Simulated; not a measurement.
# Bi3O2: what a guessed cell relaxes into

Where does this trial cell of Bi3O2 go when cell and atoms are let free?

Computed with an electronic-structure code (DFT PBE, scalar-relativistic, plane waves, PAW, unless a step's input says otherwise).

## 1. Starting point

It takes space group Pm-3m (No. 221, cubic). Conventional cell: a = 4.823 Å, b = 4.823 Å, c = 4.823 Å, α = 90.00°, β = 90.00°, γ = 90.00°. Bi (site symmetry 4/mmm) has 6 O at 2.41 to 3.41 Å and 8 Bi at 3.41 Å as nearest neighbours. O (site symmetry m-3m) is surrounded by 6 Bi at 2.41 Å. O (site symmetry m-3m) has 12 Bi at 3.41 Å as nearest neighbours.

As a file:

```cif
data_structure
_symmetry_space_group_name_H-M 'P 1'
_symmetry_Int_Tables_number 1
_cell_length_a 4.8232
_cell_length_b 4.8232
_cell_length_c 4.8232
_cell_angle_alpha 90.000
_cell_angle_beta 90.000
_cell_angle_gamma 90.000
_cell_volume 112.20
loop_
_atom_site_label
_atom_site_type_symbol
_atom_site_fract_x
_atom_site_fract_y
_atom_site_fract_z
_atom_site_occupancy
Bi1 Bi 0.50000 0.00000 0.00000 1
Bi2 Bi 0.00000 0.50000 0.00000 1
Bi3 Bi 0.00000 0.00000 0.50000 1
O1 O 0.00000 0.00000 0.00000 1
O2 O 0.50000 0.50000 0.50000 1
```

The cell is invented: random cell by space group and Wyckoff sites (Pm-3m, No. 221). Its size is a rough estimate.

## 2. The guess as it stands, on a coarse mesh

input.yaml

```yaml
crystal:
  lattice:
    - [4.823214, 0.0, 0.0]
    - [0.0, 4.823214, 0.0]
    - [0.0, 0.0, 4.823214]
  atoms:
    - { symbol: Bi, position: [0.5, 0.0, 0.0] }
    - { symbol: Bi, position: [0.0, 0.5, 0.0] }
    - { symbol: Bi, position: [0.0, 0.0, 0.5] }
    - { symbol: O, position: [0.0, 0.0, 0.0] }
    - { symbol: O, position: [0.5, 0.5, 0.5] }
basis:
  ecutwfc: 420
kpoints:
  mp_grid: { grid: [4, 4, 4] }
hamiltonian:
  xc: pbe
scf:
  occupations: { method: gaussian, width: 0.1 }
  lower_state_search: "off"
output:
  forces: true
  stress: true
  eigenvalues: true
```

Launch:

```sh
$ dft run input.yaml --threads 1 --pin off --max-ram 2048MiB --backend cpu --events-out ev --progress --plain --runs-dir out
```

The log of the run (excerpt; [...] marks lines left out):

```text
Warning: RAYON_NUM_THREADS=1 ignored (pool sized by the plan → 1); use --threads N
[...]
Pseudopotentials: kind: paw
Pseudopotential: Bi, paw, valence charge 15, recommended cutoff 420 eV (normal), Bi.paw
Pseudopotential: O, paw, valence charge 6, recommended cutoff 420 eV (normal), O.paw
Functional definition: PBE
[...]
Crystal: 5 atoms, lattice volume = 112.204 Å³
Basis set: ecut = 420 eV, 2109 PW (Γ), exchange–correlation on 72×72×72 points (8 copies of the dense FFT grid, shifted against one another)
Bands: 35, of which v1, the nominal top of the filled ones, is band 29 counted from 1 (28 counted from 0)
Symmetry: 48 space group operations
Space group: Pm-3m (ITA 221), of the structure as read, at distance tolerance 4.8e-5 Å
[...]
SCF converged after 8 iterations
Free energy (F): -38317.803554 eV
[...]
E sigma→0 (E₀):  -38317.788944 eV
Entropy (-TS):   -0.029221 eV (-5.844 meV/atom)
Fermi energy:    10.299600 eV
[...]
--- Forces (eV/Å), atoms counted from 1 ---
  atom   1  Bi     0.00000000    -0.00000000    -0.00000000
  atom   2  Bi     0.00000000    -0.00000000     0.00000000
  atom   3  Bi     0.00000000    -0.00000000    -0.00000000
  atom   4  O     -0.00000000     0.00000000     0.00000000
  atom   5  O      0.00000000     0.00000000     0.00000000
[...]
--- Stress (GPa, compression-positive) ---
        3.065088      -0.000000       0.000000
       -0.000000       3.065088       0.000000
        0.000000       0.000000       3.065088
  P = ⅓ Tr σ = 3.0651 GPa (30.651 kbar)
--- Band table (eV; the first three rows and the last of 10) ---
[...]
```

Wall time 2.3 s (1 thread of Arm Neoverse V2, shared host); peak memory 0.34 GiB.

Read-out: pressure 3.1 GPa, largest force 0.00 eV/Å, gap on this mesh none (metal). A cheap, loose relaxation comes first.

## 3. Coarse relaxation

input.yaml, as its differences from that of step 2:

```diff
@@ -24 +24,6 @@
   eigenvalues: true
+relax:
+  adjacent_minimum: "off"
+  f_tol: 0.04
+  max_steps: 70
+  cell: { stress_tol: 0.4 }
```

Launch:

```sh
$ dft run input.yaml --threads 1 --pin off --max-ram 2048MiB --backend cpu --events-out ev --progress --plain --runs-dir out
```

The log of the run:

```text
Warning: RAYON_NUM_THREADS=1 ignored (pool sized by the plan → 1); use --threads N
Engine: dft, aarch64-unknown-linux-gnu
[... 4 set-up lines as earlier in the session ...]
  parameter kappa = 0.804
  parameter beta = 0.06672455060314922
  exchange = pbe_x(kappa = kappa, mu = beta*pi^2/3)
  correlation = pbe_c(beta = beta)
Crystal: 5 atoms, lattice volume = 112.204 Å³
Basis set: ecut = 420 eV, 2109 PW (Γ), exchange–correlation on 72×72×72 points (8 copies of the dense FFT grid, shifted against one another)
Bands: 35, of which v1, the nominal top of the filled ones, is band 29 counted from 1 (28 counted from 0)
[... 2 set-up lines as earlier in the session ...]
k-points: 10 of 64
Non-local potential: Bi, projectors of the file, l = 0: 2, l = 1: 2, l = 2: 2, l = 3: 2
Non-local potential: O, projectors of the file, l = 0: 2, l = 1: 2, l = 2: 1
PAW form: soft (Blöchl's): semilocal exchange-correlation on the pseudo side does not see the compensation charge
PAW one-centre angular grid: Bi, 590 points (default); XC on 64 Gauss nodes
PAW one-centre angular grid: O, 110 points (default); XC on 64 Gauss nodes
Initial density: superposition of atomic densities (neutral atoms: chi_scale 0, normalization atom), corrected by the library's trained network
Initial wavefunctions: pseudopotential atomic-orbital guess
Functional: x = pbe(κ = 0.804, μ = 0.2195149727645171), c = pbe(β = 0.06672455060314922)
SCF iter   1: F=—  HF=-38317.816601 eV  |F-HF|=—  |Δ(HF+E_count)|=         —  Δρ=1.01e-2  dr2=1.94e-1  ethr=1.77e-3  ⟨swp⟩=6.9  Hψ=1465  notcnv=0  defer=1
preconditioner: auto → Resta (q_TF=auto, 2.437 Å⁻¹)  ε∞=3.2  [insulator: Δε(μ)=0.151 eV  Ē_g=17.893 eV  σ=0.100 eV  W_gap=0.59  n_scr=26 (ndim 8)  ℏωp=26.5 eV  f_vac=0.000  D(μ)=4.35/eV (n_scr^D=32)  ε∞_Penn≈3.2]
SCF iter   2: F=—  HF=-38317.805814 eV  |F-HF|=—  |Δ(HF+E_count)|=   1.08e-2  Δρ=4.02e-3  dr2=3.42e-2  ethr=3.40e-4  ⟨swp⟩=1.0  Hψ=430  notcnv=0  defer=1
SCF iter   3: F=—  HF=-38317.803557 eV  |F-HF|=—  |Δ(HF+E_count)|=   2.26e-3  Δρ=8.31e-4  dr2=1.09e-3  ethr=5.99e-5  ⟨swp⟩=1.0  Hψ=339  notcnv=0  defer=1
SCF iter   4: F=—  HF=-38317.803580 eV  |F-HF|=—  |Δ(HF+E_count)|=   2.39e-5  Δρ=6.58e-4  dr2=8.44e-4  ethr=1.92e-6  ⟨swp⟩=2.0  Hψ=444  notcnv=0  defer=1
SCF iter   5: F=—  HF=-38317.803547 eV  |F-HF|=—  |Δ(HF+E_count)|=   3.35e-5  Δρ=3.04e-4  dr2=1.89e-4  ethr=1.48e-6  ⟨swp⟩=1.0  Hψ=339  notcnv=0  defer=1
SCF iter   6: F=—  HF=-38317.803539 eV  |F-HF|=—  |Δ(HF+E_count)|=   8.21e-6  Δρ=7.53e-5  dr2=1.13e-5  ethr=3.32e-7  ⟨swp⟩=1.0  Hψ=339  notcnv=0  defer=1
SCF iter   7: F=—  HF=-38317.803554 eV  |F-HF|=—  |Δ(HF+E_count)|=   1.51e-5  Δρ=8.42e-6  dr2=1.45e-7  ethr=1.98e-8  ⟨swp⟩=1.1  Hψ=340  notcnv=0  defer=1
SCF iter   8: F=-38317.803554 eV  HF=-38317.803554 eV  |F-HF|=9.39e-9  |Δ(HF+E_count)|=   1.40e-8  Δρ=2.43e-6  dr2=1.01e-8  ethr=1.75e-10  ⟨swp⟩=8.3  Hψ=1399  notcnv=0
SCF 1 converged in 8 iterations: F = -38317.803554 eV  dr2 = 1.01e-8
relax step   1: F+E_penalty+E_count = -38317.80355389 eV  Δ(F+E_penalty+E_count) = +0.000e0 eV  max|allowed force component| = 1.761e-28 eV/Å  Δτ_max = 0.0000 Å  P = +3.065 GPa  Ω = 112.204 Å³  (8 SCF iters, dr2 threshold 1.00e-7 eV, accepted)
Crystal: 5 atoms, lattice volume = 122.497 Å³
Basis set: ecut = 420 eV, 2373 PW (Γ), exchange–correlation on 72×72×72 points (8 copies of the dense FFT grid, shifted against one another)
Initial density: handed on by an earlier stage of this run
Initial wavefunctions: those handed on with the density
iter 1 solved again at ethr=7.67e-5 eV; its pass at ethr=3.10e-3 eV (dr2=4.37e-2 eV) is discarded
SCF iter   1: F=—  HF=-38317.782883 eV  |F-HF|=—  |Δ(HF+E_count)|=         —  Δρ=5.34e-3  dr2=3.88e-2  ethr=7.67e-5  ⟨swp⟩=2.0  Hψ=1833  notcnv=0
preconditioner: auto → Kerker (q_TF=auto, 2.402 Å⁻¹)  [metal: Δε(μ)=0.045 eV  Ē_g=17.500 eV  σ=0.100 eV  W_gap=0.24  n_scr=26 (ndim 8)  ℏωp=25.3 eV  f_vac=0.000  D(μ)=5.81/eV (n_scr^D=56)]
SCF iter   2: F=—  HF=-38317.779863 eV  |F-HF|=—  |Δ(HF+E_count)|=   3.02e-3  Δρ=2.54e-3  dr2=8.57e-3  ethr=6.80e-5  ⟨swp⟩=1.0  Hψ=350  notcnv=0
SCF iter   3: F=—  HF=-38317.779210 eV  |F-HF|=—  |Δ(HF+E_count)|=   6.52e-4  Δρ=4.37e-4  dr2=3.95e-4  ethr=1.50e-5  ⟨swp⟩=2.0  Hψ=409  notcnv=0
SCF iter   4: F=—  HF=-38317.779162 eV  |F-HF|=—  |Δ(HF+E_count)|=   4.86e-5  Δρ=1.38e-4  dr2=2.27e-5  ethr=6.92e-7  ⟨swp⟩=2.6  Hψ=646  notcnv=0
SCF iter   5: F=—  HF=-38317.779159 eV  |F-HF|=—  |Δ(HF+E_count)|=   2.97e-6  Δρ=3.27e-5  dr2=2.34e-6  ethr=3.98e-8  ⟨swp⟩=2.2  Hψ=450  notcnv=0
SCF iter   6: F=—  HF=-38317.779158 eV  |F-HF|=—  |Δ(HF+E_count)|=   3.99e-7  Δρ=1.17e-5  dr2=5.63e-7  ethr=8.77e-10  ⟨swp⟩=6.1  Hψ=1511  notcnv=0
SCF iter   7: F=-38317.779158 eV  HF=-38317.779158 eV  |F-HF|=5.41e-9  |Δ(HF+E_count)|=   7.62e-8  Δρ=3.18e-6  dr2=1.59e-8  ethr=8.77e-10  ⟨swp⟩=4.0  Hψ=1077  notcnv=0
SCF 2 converged in 7 iterations: F = -38317.779158 eV  dr2 = 1.59e-8
relax step   2: F+E_penalty+E_count = -38317.77915843 eV  Δ(F+E_penalty+E_count) = +2.440e-2 eV  max|allowed force component| = 4.749e-29 eV/Å  Δτ_max = 0.0000 Å  P = -2.906 GPa  Ω = 122.497 Å³  energy of the carried Pulay correction = -1.481e-2 eV  (7 SCF iters, dr2 threshold 5.00e-7 eV, rejected (line search))
Crystal: 5 atoms, lattice volume = 117.262 Å³
Basis set: ecut = 420 eV, 2301 PW (Γ), exchange–correlation on 72×72×72 points (8 copies of the dense FFT grid, shifted against one another)
iter 1 solved again at ethr=1.33e-5 eV; its pass at ethr=3.10e-3 eV (dr2=7.58e-3 eV) is discarded
SCF iter   1: F=—  HF=-38317.839862 eV  |F-HF|=—  |Δ(HF+E_count)|=         —  Δρ=2.41e-3  dr2=7.23e-3  ethr=1.33e-5  ⟨swp⟩=2.0  Hψ=1758  notcnv=0
preconditioner: auto → Kerker (q_TF=auto, 2.419 Å⁻¹)  [metal: Δε(μ)=0.072 eV  Ē_g=17.729 eV  σ=0.100 eV  W_gap=0.36  n_scr=26 (ndim 8)  ℏωp=25.9 eV  f_vac=0.000  D(μ)=6.47/eV (n_scr^D=80)]
SCF iter   2: F=—  HF=-38317.839265 eV  |F-HF|=—  |Δ(HF+E_count)|=   5.98e-4  Δρ=1.18e-3  dr2=1.72e-3  ethr=1.27e-5  ⟨swp⟩=1.0  Hψ=350  notcnv=0
SCF iter   3: F=—  HF=-38317.839104 eV  |F-HF|=—  |Δ(HF+E_count)|=   1.61e-4  Δρ=2.01e-4  dr2=7.71e-5  ethr=3.01e-6  ⟨swp⟩=2.0  Hψ=380  notcnv=0
SCF iter   4: F=—  HF=-38317.839094 eV  |F-HF|=—  |Δ(HF+E_count)|=   9.59e-6  Δρ=3.53e-5  dr2=3.94e-6  ethr=1.35e-7  ⟨swp⟩=3.0  Hψ=686  notcnv=0
SCF iter   5: F=—  HF=-38317.839167 eV  |F-HF|=—  |Δ(HF+E_count)|=   7.20e-5  Δρ=1.37e-5  dr2=5.55e-7  ethr=6.91e-9  ⟨swp⟩=2.0  Hψ=444  notcnv=0
SCF iter   6: F=—  HF=-38317.839166 eV  |F-HF|=—  |Δ(HF+E_count)|=   1.10e-7  Δρ=5.24e-6  dr2=9.36e-8  ethr=9.73e-10  ⟨swp⟩=2.1  Hψ=422  notcnv=0
SCF iter   7: F=-38317.839166 eV  HF=-38317.839166 eV  |F-HF|=3.42e-10  |Δ(HF+E_count)|=   1.71e-8  Δρ=1.50e-6  dr2=2.54e-9  ethr=5.61e-12  ⟨swp⟩=3.4  Hψ=1460  notcnv=0
SCF 3 converged in 7 iterations: F = -38317.839166 eV  dr2 = 2.54e-9
relax step   3: F+E_penalty+E_count = -38317.83916638 eV  Δ(F+E_penalty+E_count) = -3.561e-2 eV  max|allowed force component| = 2.405e-29 eV/Å  Δτ_max = 0.0000 Å  P = -0.212 GPa  Ω = 117.262 Å³  energy of the carried Pulay correction = -7.444e-3 eV  (7 SCF iters, accepted)
Initial wavefunctions: pseudopotential atomic-orbital guess (no wavefunctions were taken with the density)
iter 1 solved again at ethr=6.51e-8 eV; its pass at ethr=3.10e-3 eV (dr2=3.71e-5 eV) is discarded
SCF iter   1: F=—  HF=-38317.847746 eV  |F-HF|=—  |Δ(HF+E_count)|=         —  Δρ=3.93e-4  dr2=2.64e-5  ethr=6.51e-8  ⟨swp⟩=3.8  Hψ=2562  notcnv=0
preconditioner: auto → Kerker (q_TF=auto, 2.419 Å⁻¹)  [metal: Δε(μ)=0.089 eV  Ē_g=17.720 eV  σ=0.100 eV  W_gap=0.43  n_scr=26 (ndim 8)  ℏωp=25.9 eV  f_vac=0.000  D(μ)=6.15/eV (n_scr^D=56)]
SCF iter   2: F=—  HF=-38317.848525 eV  |F-HF|=—  |Δ(HF+E_count)|=   7.79e-4  Δρ=1.92e-4  dr2=4.19e-6  ethr=4.64e-8  ⟨swp⟩=2.0  Hψ=447  notcnv=0
SCF iter   3: F=—  HF=-38317.848799 eV  |F-HF|=—  |Δ(HF+E_count)|=   2.74e-4  Δρ=2.19e-5  dr2=1.24e-7  ethr=7.36e-9  ⟨swp⟩=2.0  Hψ=479  notcnv=0
SCF iter   4: F=—  HF=-38317.848802 eV  |F-HF|=—  |Δ(HF+E_count)|=   2.40e-6  Δρ=1.63e-6  dr2=5.97e-9  ethr=2.17e-10  ⟨swp⟩=2.0  Hψ=477  notcnv=0
iter 5 did not close the SCF: its close was put off for the readings that it lacked (scf_convergence_deferred on its scf_iter line)
SCF iter   5: F=-38317.848802 eV  HF=-38317.848802 eV  |F-HF|=9.09e-10  |Δ(HF+E_count)|=  2.69e-10  Δρ=6.40e-7  dr2=1.41e-9  ethr=1.05e-11  ⟨swp⟩=2.0  Hψ=475  notcnv=0
SCF iter   6: F=-38317.848802 eV  HF=-38317.848802 eV  |F-HF|=5.82e-11  |Δ(HF+E_count)|=  1.75e-10  Δρ=2.10e-7  dr2=1.07e-10  ethr=2.48e-12  ⟨swp⟩=2.3  Hψ=1131  notcnv=0
SCF 4 converged in 6 iterations: F = -38317.848802 eV  dr2 = 1.07e-10
relax step   4: F+E_penalty+E_count = -38317.84880188 eV  Δ(F+E_penalty+E_count) = -9.635e-3 eV  max|allowed force component| = 1.475e-29 eV/Å  Δτ_max = 0.0000 Å  P = -0.098 GPa  Ω = 117.262 Å³  stress off target by 9.82e-2 GPa  SCF on the basis re-selected at this cell (its energy is not comparable with the rows above)  (6 SCF iters)
basis re-selected at this cell: Δ(F+E_penalty+E_count) = -9.635e-3 eV, ΔP = +0.114 GPa vs the last step (what re-selecting the basis moved, of the pressure what is left beyond the Pulay correction that the steps carried, after the strain that the cell walked since its last selection, with what the two solves' SCF thresholds leave and, on support functions, any second-order correction that the steps lacked; it is no measure of the basis error at this ecutwfc). This SCF's stress stands 9.82e-2 GPa from its target on what of the cell is left free (relax.cell.stress_tol is 4.00e-1 GPa) and its largest allowed force component is 1.48e-29 eV/Å (relax.f_tol is 4.00e-2 eV/Å): within both
SCF converged after 6 iterations
Free energy (F): -38317.848802 eV
Harris-Foulkes:  -38317.848802 eV  (|F-HF|=5.82e-11)
Internal energy: -38317.817994 eV  (E = F + TS)
E sigma→0 (E₀):  -38317.833398 eV
Entropy (-TS):   -0.030808 eV (-6.162 meV/atom)
Fermi energy:    9.637995 eV
--- Per-component energies (eV) ---
  E_band       = -332.845419
  E_kinetic    = 1246.141031
  E_local      = -5273.385665  (includes V_loc(G=0)·N_el)
  E_nonlocal   = 1780.411847
  E_hartree    = 1729.205830
  E_xc         = -599.208129
  E_vxc        = -617.549822  (∫ρ·V_xc dr)
  E_paw        = -32302.706772  (= ΣΔE_a)
  E_vpaw       = -926.878189  (= ΣTr[D̂ρ^β])
  E_aug_tail   = 0.003207  (compensation charges beyond the density's cutoff)
  E_ewald      = -4898.279343
  E_smearing   = -0.030808  (= −TS)
  E_closure    = 0.000000  (closes the sum)
  Σ components = -38317.848802   (vs F -38317.848802, Δ=0.00e0)
--- Forces (eV/Å), atoms counted from 1 ---
  atom   1  Bi     0.00000000     0.00000000     0.00000000
  atom   2  Bi     0.00000000     0.00000000    -0.00000000
  atom   3  Bi     0.00000000     0.00000000    -0.00000000
  atom   4  O     -0.00000000    -0.00000000     0.00000000
  atom   5  O      0.00000000     0.00000000     0.00000000
  max |Σ_I F_I| component: 4.55e-29 eV/Å
--- Stress (GPa, compression-positive) ---
       -0.098152      -0.000000       0.000000
       -0.000000      -0.098152      -0.000000
        0.000000      -0.000000      -0.098152
  P = ⅓ Tr σ = -0.0982 GPa (-0.982 kbar)
--- Band table (eV; the first three rows and the last of 10) ---
  k-point 0: bands = ["-14.1593", "-13.8504", "-13.8504", "-13.8504", "-13.6879", "-13.6879", "-13.6586", "-13.6586", "-13.6047", "-13.6047", "-13.6047", "-13.5894", "-13.5894", "-13.5894", "-13.5269", "-9.6691", "-5.9933", "-1.8118", "0.0487", "0.0487", "2.7356", "2.7356", "2.7356", "7.6864", "7.6864", "7.6864", "10.2015", "10.2015", "10.2015", "10.6998", "10.6998", "10.6998", "15.5345", "15.5345", "15.5345"]
  k-point 1: bands = ["-14.0941", "-13.8486", "-13.8163", "-13.8163", "-13.7164", "-13.6875", "-13.6571", "-13.6424", "-13.6424", "-13.6415", "-13.6047", "-13.5913", "-13.5899", "-13.5899", "-13.5429", "-9.7007", "-5.9882", "-1.8776", "-0.8692", "0.0836", "2.8669", "2.8669", "4.5468", "7.7365", "7.7365", "7.9315", "9.6507", "9.9599", "10.0203", "10.0203", "10.2394", "10.2394", "13.3122", "14.7705", "14.7705"]
  k-point 2: bands = ["-14.0125", "-13.8467", "-13.7605", "-13.7320", "-13.7320", "-13.7304", "-13.7304", "-13.6872", "-13.6555", "-13.6144", "-13.6046", "-13.5932", "-13.5903", "-13.5903", "-13.5688", "-9.7338", "-5.9830", "-1.9667", "-1.3889", "0.1194", "3.0093", "3.0093", "6.3887", "7.7693", "7.7693", "8.6014", "9.1221", "9.4159", "9.6523", "9.6523", "10.0504", "10.0504", "10.8333", "14.5497", "14.5497"]
  k-point 9: bands = ["-13.8278", "-13.8278", "-13.8278", "-13.7457", "-13.7457", "-13.7457", "-13.6966", "-13.6966", "-13.6966", "-13.6472", "-13.5686", "-13.5686", "-13.5617", "-13.5617", "-13.5617", "-9.9354", "-5.9372", "-1.6653", "-1.6653", "-1.6653", "5.6195", "5.6195", "5.6195", "6.5007", "6.5007", "6.5007", "7.7006", "9.5622", "9.5622", "9.5622", "12.7517", "12.7517", "13.9684", "13.9684", "13.9684"]
--- Relaxed structure (3 steps of the walk, 2 accepted, 1 SCFs on fresh bases) ---
  F+E_penalty+E_count = -38317.84880188 eV   max|allowed force component| = 1.475e-29 eV/Å   (the final SCF, on the basis selected at the relaxed cell)
  cell:  # Å, volume = 117.2615 Å³
    - [4.894615072427327, -2.5679065925163143e-34, -6.419766481290786e-35]
    - [-1.2839532962581571e-33, 4.894615072427327, 0.0]
    - [-6.419766481290786e-35, 0.0, 4.894615072427327]
  atoms:
    - { symbol: Bi, position: [0.5, 1.74317714392213e-46, 7.263238099675542e-47] }
    - { symbol: Bi, position: [2.0338670337917572e-46, 0.5, -2.4211007852247083e-47] }
    - { symbol: Bi, position: [2.033720031732702e-46, 2.9053209422696505e-47, 0.5] }
    - { symbol: O, position: [-2.508260413492798e-45, -6.779082198629183e-47, -2.4211007852247083e-47] }
    - { symbol: O, position: [0.5, 0.5, 0.5] }
```

Wall time 10 s (1 thread of Arm Neoverse V2, shared host); peak memory 0.36 GiB.

Relaxation path:

| step | energy from step 1 (eV/cell) | largest force component (eV/Å) | pressure (GPa) | volume (Å³) |
| --- | --- | --- | --- | --- |
| 1 | 0.0000 | 0.0000 | 3.07 | 112.20 |
| 2 | 0.0244 | 0.0000 | -2.91 | 122.50 |
| 3 | -0.0356 | 0.0000 | -0.21 | 117.26 |
| 4 | -0.0452 | 0.0000 | -0.10 | 117.26 |

Step 1 is the start. Step 4 repeats the geometry before it on a plane-wave basis chosen anew for that cell, so its energy need not be comparable with the rows above. Step 2 was tried and not accepted.

|  | before | after | change |
| --- | --- | --- | --- |
| a (Å) | 4.823 | 4.895 | +1.5 % |
| b (Å) | 4.823 | 4.895 | +1.5 % |
| c (Å) | 4.823 | 4.895 | +1.5 % |
| volume (Å³/atom) | 22.44 | 23.45 | +4.5 % |
| shortest distance (Å) | 2.412 | 2.447 | +1.5 % |
| space group (0.01 Å) | Pm-3m | Pm-3m | same |

The run keeps the 48 symmetry operations of the start, so it could not have lowered the symmetry.

(Continued in part 2 of 2.)
